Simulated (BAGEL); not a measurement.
**SiH3Se (SMILES [SiH2][SeH]): UHF/STO-3G (density fitting with qzvpp-jkfit)**

What is the energy change on altering one bond length of SiH3Se at UHF/STO-3G (density fitting with qzvpp-jkfit)? 

The results are computed with BAGEL 1.2.2.

2 further runs of the same task are left out: 2 that didn't finish.

### 1 The system as given

SiH3Se: 5 atoms, total charge 0, spin state doublet. SMILES: `[SiH2][SeH]`. The shape is that of a PBE0-D4/def2-TZVP optimisation. This is one conformer, not always the lowest.

Bond lengths: Si1–Se2 2.272 Å, Si1–H3 1.492 Å, Si1–H4 1.489 Å, Se2–H5 1.469 Å. Angles: Si1–Se2–H5 93.1°, Se2–Si1–H3 111.1°, Se2–Si1–H4 104.9°, H3–Si1–H4 110.2°.

### 2 A single-point energy at UHF/STO-3G (density fitting with qzvpp-jkfit)

Contents of calc.json:

```json
{ "bagel": [

{
  "title": "molecule",
  "basis": "sto-3g",
  "df_basis": "qzvpp-jkfit",
  "angstrom": true,
  "geometry": [
    { "atom": "Si", "xyz": [       0.060900,      -0.791800,       0.205800 ] },
    { "atom": "Se", "xyz": [       0.776600,       1.182400,      -0.661900 ] },
    { "atom": "H", "xyz": [      -1.304300,      -0.656200,       0.791600 ] },
    { "atom": "H", "xyz": [       0.034200,      -1.731400,      -0.948800 ] },
    { "atom": "H", "xyz": [       0.482600,       1.923300,       0.572000 ] }
  ]
},

{ "title": "uhf", "nopen": 1 },

{ "title": "print", "file": "orbitals.molden", "orbitals": true }

]}
```

Command:

```bash
BAGEL_NUM_THREADS=1 BAGEL calc.json > calc.out
```

The program printed:

```text
* using 1 threads per process

  ===============================================================
  ===============================================================

  *** Geometry ***

  { "atom" : "Si", "xyz" : [      0.115084,     -1.496285,      0.388906 ] },
  { "atom" : "Se", "xyz" : [      1.467561,      2.234412,     -1.250810 ] },
  { "atom" : "H", "xyz" : [     -2.464770,     -1.240038,      1.495907 ] },
  { "atom" : "H", "xyz" : [      0.064629,     -3.271872,     -1.792972 ] },
  { "atom" : "H", "xyz" : [      0.911982,      3.634510,      1.080923 ] },

  Number of auxiliary basis functions:      448

  Since a DF basis is specified, we compute 2- and 3-index integrals:
    o Being stored without compression. Storage requirement is 0.003 GB

  Number of basis functions:       30
  Number of electrons      :       51

    * METHOD: MOLECULE                             0.16

  *** Open-shell HF ***

  === Nuclear Repulsion ===
   147.9373732734

      * DIIS with orbital gradients will be used.

  === UHF iteration (sto-3g) ===
      0      -2660.83469065          0.01547108           0.03
      1      -2660.86834620          0.00309366           0.04
      2      -2660.87088393          0.00126554           0.04
      3      -2660.87152768          0.00043841           0.04
      4      -2660.87169226          0.00009330           0.05
      5      -2660.87173242          0.00002606           0.04
      6      -2660.87173970          0.00001271           0.05
      7      -2660.87174212          0.00000597           0.04
      8      -2660.87174264          0.00000097           0.04
      9      -2660.87174265          0.00000037           0.04
     10      -2660.87174265          0.00000017           0.03
     11      -2660.87174265          0.00000006           0.04
     12      -2660.87174265          0.00000002           0.04
     13      -2660.87174265          0.00000000           0.04
    * SCF iteration converged.

    * S^2 (UHF) is 0.7523

    * Permanent dipole moment:
           (    0.174051,     0.513604,    -0.789148) a.u.

    * METHOD: UHF                                  0.67

    * METHOD: PRINT                                0.00

  ===============================================================
```

Run time: 1 s. Hardware: 1 thread of Intel Xeon 6975P-C (Granite Rapids), shared host; peak memory 0.079 GiB.

### 3 The distorted shape, same level

Contents of job.json:

```json
{ "bagel": [

{
  "title": "molecule",
  "basis": "sto-3g",
  "df_basis": "qzvpp-jkfit",
  "angstrom": true,
  "geometry": [
    { "atom": "Si", "xyz": [      -0.046469,      -1.087969,       0.335972 ] },
    { "atom": "Se", "xyz": [       0.776600,       1.182400,      -0.661900 ] },
    { "atom": "H", "xyz": [      -1.411669,      -0.952369,       0.921772 ] },
    { "atom": "H", "xyz": [      -0.073169,      -2.027569,      -0.818628 ] },
    { "atom": "H", "xyz": [       0.482600,       1.923300,       0.572000 ] }
  ]
},

{
  "title": "uhf",
  "nopen": 1
},

{
  "title": "print",
  "file": "orbitals.molden",
  "orbitals": true
}

]}
```

Command:

```bash
BAGEL_NUM_THREADS=1 BAGEL job.json > job.out
```

The program printed:

```text
* using 1 threads per process

  ===============================================================
  ===============================================================

  *** Geometry ***

  { "atom" : "Si", "xyz" : [     -0.087814,     -2.055963,      0.634895 ] },
  { "atom" : "Se", "xyz" : [      1.467561,      2.234412,     -1.250810 ] },
  { "atom" : "H", "xyz" : [     -2.667668,     -1.799717,      1.741897 ] },
  { "atom" : "H", "xyz" : [     -0.138269,     -3.831550,     -1.546983 ] },
  { "atom" : "H", "xyz" : [      0.911982,      3.634510,      1.080923 ] },

  Number of auxiliary basis functions:      448

  Since a DF basis is specified, we compute 2- and 3-index integrals:
    o Being stored without compression. Storage requirement is 0.003 GB

  Number of basis functions:       30
  Number of electrons      :       51

    * METHOD: MOLECULE                             0.13

  *** Open-shell HF ***

  === Nuclear Repulsion ===
   132.1371870589

      * DIIS with orbital gradients will be used.

  === UHF iteration (sto-3g) ===
      0      -2660.77727149          0.01935007           0.04
      1      -2660.83382544          0.00436618           0.04
      2      -2660.83826962          0.00159826           0.04
      3      -2660.83927991          0.00077854           0.03
      4      -2660.83971156          0.00018588           0.04
      5      -2660.83977865          0.00004577           0.03
      6      -2660.83978858          0.00001403           0.04
      7      -2660.83979124          0.00001299           0.04
      8      -2660.83979230          0.00001144           0.03
      9      -2660.83979439          0.00000580           0.04
     10      -2660.83979488          0.00000123           0.04
     11      -2660.83979489          0.00000060           0.03
     12      -2660.83979489          0.00000027           0.03
     13      -2660.83979490          0.00000007           0.03
     14      -2660.83979490          0.00000003           0.03
     15      -2660.83979490          0.00000001           0.04
     16      -2660.83979490          0.00000000           0.03
    * SCF iteration converged.

    * S^2 (UHF) is 0.7532

    * Permanent dipole moment:
           (    0.304715,     0.830027,    -0.883475) a.u.

    * METHOD: UHF                                  0.71

    * METHOD: PRINT                                0.00

  ===============================================================
```

Run time: 1 s. Hardware: 1 thread of Intel Xeon 6975P-C (Granite Rapids), shared host; peak memory 0.079 GiB.

### 4 Outcome

At UHF/STO-3G (density fitting with qzvpp-jkfit):

| quantity | value |
| --- | --- |
| first shape: total energy | -2660.87174 Eh |
| first shape: dipole moment | 2.43 D |
| first shape: ⟨S²⟩ | 0.752 |
| distorted shape: total energy | -2660.83979 Eh |
| distorted shape: dipole moment | 3.18 D |
| distorted shape: ⟨S²⟩ | 0.753 |
| energy change with the Si1–Se2 bond stretched from 2.272 to 2.613 Å | 0.869 eV |

With the Si1–Se2 bond stretched from 2.272 to 2.613 Å the energy rises by 0.87 eV (83.9 kJ/mol). The first shape isn't relaxed at this level, so the change isn't measured from a minimum. The minimal basis adds a large error of its own.
